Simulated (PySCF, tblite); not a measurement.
# C6H5BrN radical: geometry, infrared bands and EPR parameters

Aim: predict the infrared bands and EPR parameters of C6H5BrN radical (`[NH]c1ccccc1Br`).

The runs use tblite 0.8.0 and PySCF 2.14.0, with density-fitted response routines of our own; the level of theory stands in each step. All values are computed, except where a source is named. Atoms are numbered from 0 throughout.

## Step 1: Starting geometry

13 atoms, charge 0, multiplicity 2; geometry from: force field or distance geometry start.

Bonds of the start (Å): N0–C1 1.36, C1–C2 1.39, C2–C3 1.41, C3–C4 1.39, C4–C5 1.39, C5–C6 1.41, C6–Br7 1.91, C6–C1 1.41, N0–H8 1.03, C2–H9 1.08, C3–H10 1.09, C4–H11 1.09, C5–H12 1.09.

## Step 2: Optimising the geometry with GFN2-xTB

What the job is given:

```
{"job": {"kind": "relax", "xc": "GFN2-xTB", "basis": "xTB"}, "charge": 0, "multiplicity": 2}
N      2.355100    -0.673900    -0.531500
C      1.064500    -0.326400    -0.266400
C      0.060200    -1.204700    -0.666600
C     -1.300100    -0.920000    -0.436400
C     -1.666700     0.233800     0.247900
C     -0.682200     1.120200     0.661600
C      0.675800     0.844400     0.414900
Br     1.956300     2.121400     1.043400
H      2.946000     0.074600    -0.154900
H      0.321700    -2.115600    -1.189600
H     -2.056100    -1.631700    -0.767800
H     -2.714500     0.448200     0.431800
H     -0.964400     2.030200     1.195800
```

Launch:

```bash
$ OMP_NUM_THREADS=1 python probes_run.py task.json out
```

The driver reads the jobs from task.json and runs them one after another.

Log:

```text
step      E/eV     max force
  0    -607.25711    3.111
  1    -607.43300    1.129
  2    -607.45449    0.373
  3    -607.46410    0.329
  4    -607.47281    0.152
  5    -607.47421    0.127
  6    -607.47608    0.122
  7    -607.47759    0.107
  8    -607.47854    0.076
  9    -607.47935    0.076
 10    -607.48007    0.086
 11    -607.48058    0.059
 12    -607.48085    0.042
 13    -607.48099    0.027
 14    -607.48105    0.021
 15    -607.48109    0.019
 16    -607.48111    0.017
 17    -607.48113    0.014
 18    -607.48114    0.010
```

Along the way:

```
step  energy from step 0 (eV)  largest force (eV/Å)
   0                   0.0000                3.1113
   1                  -0.1759                1.1291
   2                  -0.1974                0.3731
   3                  -0.2070                0.3291
   4                  -0.2157                0.1516
   5                  -0.2171                0.1271
   6                  -0.2190                0.1215
   7                  -0.2205                0.1065
   8                  -0.2214                0.0763
   9                  -0.2222                0.0758
  10                  -0.2230                0.0864
  11                  -0.2235                0.0593
  12                  -0.2237                0.0415
  13                  -0.2239                0.0266
  14                  -0.2239                0.0209
  15                  -0.2240                0.0189
  16                  -0.2240                0.0168
  17                  -0.2240                0.0143
  18                  -0.2240                0.0099
```

Close pairs (by a distance rule), those that changed most:

```
  bond  before (Å)  after (Å)  change (Å)
 N0–C1       1.363      1.294      -0.068
 C2–C3       1.409      1.365      -0.043
 C1–C2       1.393      1.435      +0.042
 C1–C6       1.409      1.445      +0.036
 C5–C6       1.408      1.375      -0.032
C6–Br7       1.915      1.897      -0.018
C5–H12       1.092      1.080      -0.012
C3–H10       1.090      1.080      -0.010
```

The next job starts from the end point, and lists it.

## Step 3: Vibrational analysis with GFN2-xTB

What the job is given:

```
{"job": {"kind": "ir", "xc": "GFN2-xTB", "basis": "xTB"}, "charge": 0, "multiplicity": 2}
N      2.302056    -0.652377    -0.517549
C      1.080095    -0.318641    -0.251118
C      0.033646    -1.206139    -0.672500
C     -1.282812    -0.934274    -0.433392
C     -1.657602     0.232695     0.239682
C     -0.690731     1.130865     0.672497
C      0.639423     0.872416     0.438876
Br     1.947114     2.110200     1.035105
H      3.002757     0.012959    -0.195722
H      0.349414    -2.098255    -1.188130
H     -2.046450    -1.622220    -0.763958
H     -2.699353     0.441504     0.426019
H     -0.981946     2.031753     1.192461
```

Log:

```text
mode    cm-1     km/mol
  1     105.8      0.01
  2     206.4      2.06
  3     209.6      1.61
  4     277.8      1.32
  5     369.4      3.37
  6     454.4      0.55
  7     463.5      6.06
  8     521.3      0.08
  9     618.1      0.12
 10     635.7     39.39
 11     697.2     46.75
 12     759.1     12.16
 13     834.9      1.18
 14     857.8      0.17
 15     900.9      1.73
 16     919.9      0.25
 17     972.1     20.51
 18    1060.0     16.17
 19    1093.2     33.86
 20    1153.4     26.61
 21    1169.8      0.02
 22    1252.7     30.05
 23    1316.8     32.61
 24    1358.5      2.72
 25    1394.0     90.04
 26    1469.9     20.75
 27    1501.2     13.18
 28    1560.2     21.23
 29    3084.5      7.78
 30    3088.6     23.22
 31    3104.8     18.39
 32    3119.4      5.15
 33    3329.5      9.34
```

Hardware: 1 thread of Arm Neoverse V2, shared host.

Which atoms move in the most intense modes:

```
cm⁻¹  km/mol                                 atoms
 636    39.4             H8 31 %, H9 17 %, C1 16 %
 697    46.8    H8 40 %, C1 25 %, C6 16 %, N0 11 %
1093    33.9            H8 29 %, H10 18 %, C1 11 %
1153    26.6  H9 37 %, H10 20 %, H8 12 %, H12 10 %
1253    30.1            H12 31 %, H8 18 %, H9 13 %
1317    32.6             C1 25 %, C6 20 %, C4 13 %
1394    90.0             C5 32 %, C3 16 %, C1 10 %
3089    23.2                              H10 79 %
```

## Step 4: EPR parameters: B3LYP/def2-TZVP-core+pcH-1

Settings changed since step 3:

```diff
@@ -1,2 +1,2 @@
-{"job": {"kind": "ir", "xc": "GFN2-xTB", "basis": "xTB"}, "charge": 0, "multiplicity": 2}
+{"job": {"kind": "epr", "basis": "pcH-1"}, "charge": 0, "multiplicity": 2}
 N      2.302056    -0.652377    -0.517549
```

Method: UKS B3LYP, def2-TZVP-core on Br, pcH-1 on C H N, non-relativistic, mean-field spin-orbit, GIAO.

Log:

```text
UKS, coarse grid
  cycle   1  E = -2860.47588373  |g| = 1.60e+00
  cycle   2  E = -2860.37097548  |g| = 8.14e-01
  cycle   3  E = -2860.34198132  |g| = 7.18e-01
  cycle   4  E = -2860.55871548  |g| = 1.83e-01
  cycle   5  E = -2860.57105176  |g| = 4.64e-02
  cycle   6  E = -2860.57224059  |g| = 2.01e-02
  cycle   7  E = -2860.57252115  |g| = 1.04e-02
  cycle   8  E = -2860.57260602  |g| = 5.00e-03
  cycle   9  E = -2860.57264246  |g| = 1.68e-03
  cycle  10  E = -2860.57264597  |g| = 7.20e-04
UKS, final grid
  cycle   1  E = -2860.57263686  |g| = 9.49e-04
  cycle   2  E = -2860.57263615  |g| = 1.55e-03
  cycle   3  E = -2860.57263739  |g| = 2.18e-04
  cycle   4  E = -2860.57263741  |g| = 9.18e-05
  cycle   5  E = -2860.57263743  |g| = 4.75e-05
  cycle   6  E = -2860.57263744  |g| = 2.89e-05
E = -2860.57263744 Eh   <S^2> = 0.7876 (exact 0.7500)
g shifts (ppm)      1          2          3
  rmc          -187       -187       -187
  gc            -13         38         40
  oz_so       -1180       5945       9064
  total       -1380       5797       8917
hyperfine (MHz)  atom isotope    a_iso     a_fc   dipolar eigenvalues
    0   14N      18.76      18.69    -25.57    -25.03     50.60
    1   13C     -41.07     -41.09    -22.03      7.55     14.47
    2   13C      24.51      24.39    -21.93    -21.35     43.28
    3   13C     -24.94     -24.96    -18.83      8.45     10.38
    4   13C      30.70      30.91    -27.45    -25.48     52.94
    5   13C     -25.22     -25.26    -18.69      8.35     10.35
    6   13C      35.36      34.52    -25.06    -24.13     49.19
    7  79Br       3.08       4.98    -41.26    -17.38     58.64
    8    1H     -36.35     -36.44    -29.13     -5.88     35.01
    9    1H     -18.75     -18.79     -7.72     -2.35     10.07
   10    1H       7.85       7.85     -2.70     -1.25      3.94
   11    1H     -22.60     -22.57    -13.34     -0.41     13.75
   12    1H       7.93       7.90     -2.76     -1.12      3.88
```

Run time: 3.3 min. Hardware: 1 thread of Arm Neoverse V2, shared host; peak memory 1.3 GiB.

Principal g values 2.00094, 2.00812, 2.01124; g(iso) = 2.00676, against 2.00232 for a free electron.

Hyperfine couplings, nucleus by nucleus at this fixed geometry (no averaging over rotations):

```
nuclei  isotope  a(iso) (MHz)  a(iso) (G, at g = 2.0023)  largest dipolar term (MHz)
    C1      13C         -41.1                      -14.7                       -22.0
    H8       1H         -36.4                      -13.0                        35.0
    C6      13C          35.4                       12.6                        49.2
    C4      13C          30.7                       11.0                        52.9
    C5      13C         -25.2                       -9.0                       -18.7
    C3      13C         -24.9                       -8.9                       -18.8
    C2      13C          24.5                        8.7                        43.3
   H11       1H         -22.6                       -8.1                        13.7
    N0      14N          18.8                        6.7                        50.6
    H9       1H         -18.8                       -6.7                        10.1
   H12       1H           7.9                        2.8                         3.9
   H10       1H           7.9                        2.8                         3.9
   Br7     79Br           3.1                        1.1                        58.6
```

Mulliken spin populations:

N0 0.56; C1 -0.17; C2 0.29; C3 -0.16; C4 0.35; C5 -0.15; C6 0.31; Br7 0.02; H8 -0.02; H9 -0.01; H10 0.01; H11 -0.02; H12 0.01

In first order the couplings over 0.8 MHz of 1H, 14N, 79Br give 256 distinct lines over 50.0 G.

Orbitals, density, ELF and potential are computed afterwards from the orbital file.

ELF in a plane through or near 13 of the atoms.

Ten even steps from ' ' (0.00) to '@' (1.00):
```
                                                        
                                                        
              ..--==--..                                
            ::++##%%##++    ++@@@@##..                  
          --++**++%%%%**  ::@@@@@@@@::                  
        ::++**::**::##++  ::@@@@@@%%                    
      ::==####--##::**++--==++**##--  --%%@@**          
      ::==##%%**--++%%##++%%--++****==@@@@@@@@::        
          ::--==----++::**##****%%::..@@@@@@@@--        
          ::==--  ..##@@%%--  ..++==--**##**--          
        ==@@@@@@++++==--==--  ::##%%%%==                
        ==%%@@@@--%%**::**%%==%%--%%--##**::            
          ::**%%==**==::**--##**##++@@@@@@@@==          
          ::**@@@@%%::  ==##**++----@@@@@@@@++          
          ..++%%%%**    %%@@@@%%    --@@@@##..          
            ::==++..  ..@@@@@@@@      ..::              
                        **@@%%++                        
                                                        
                                                        
                                                        
```
The map spans 11.1 Å across and 10.1 Å up, centred on the molecule. Atoms in the plane (x, y in Å): N0 (-2.2, -1.1), C1 (-1.0, -0.5), C2 (0.1, -1.4), C3 (1.4, -0.9), C4 (1.6, 0.5), C5 (0.5, 1.4), C6 (-0.8, 0.9), Br7 (-2.2, 2.1), H8 (-3.0, -0.5), H9 (0.0, -2.4), H10 (2.3, -1.5), H11 (2.6, 0.9), H12 (0.7, 2.5).

On the surface of density 0.002 e/bohr³ the electrostatic potential runs from -1.71 V near N0 to 1.20 V near H11.

The spin density lies nearest to N0 30 %; C2, C4, C6 about 14 % each; C1, C3, C5 about 6 % each (beta excess).

## Step 5: Summary of results

| quantity | value |
| --- | --- |
| strongest single infrared mode (GFN2-xTB) | 1394 cm⁻¹, 90 km/mol |
| zero-point energy (GFN2-xTB) | 57.0 kcal/mol |
| g(iso) (B3LYP) | 2.00676 |
| ⟨S²⟩ | 0.788 (exact 0.75) |
| largest a(iso) | 13C on C1, -41.1 MHz |
| potential on the surface of density 0.002 e/bohr³, 1st and 99th percentile | -1.71 V and 1.20 V |

In words: Over 18 steps the energy fell by 0.224 eV; of the close pairs, N0–C1 changed most, 1.363 to 1.294 Å. All 33 modes are real, so the xTB geometry is a minimum. The strongest single mode, at 1394 cm⁻¹, is spread over many atoms; the largest shares are those of C5, C3. GFN2-xTB is a fitted tight-binding method: band positions and strengths are rough. Its intensities can rank the bands wrongly. N0 carries the largest spin population, 0.56 e. The isotropic g lies 4.4 ppt above the free-electron value. The hyperfine terms hold no scalar relativity, which the heavier nuclei need. The conformer search found further structures of the same energy, which may be mirror or relabelled copies of this one.
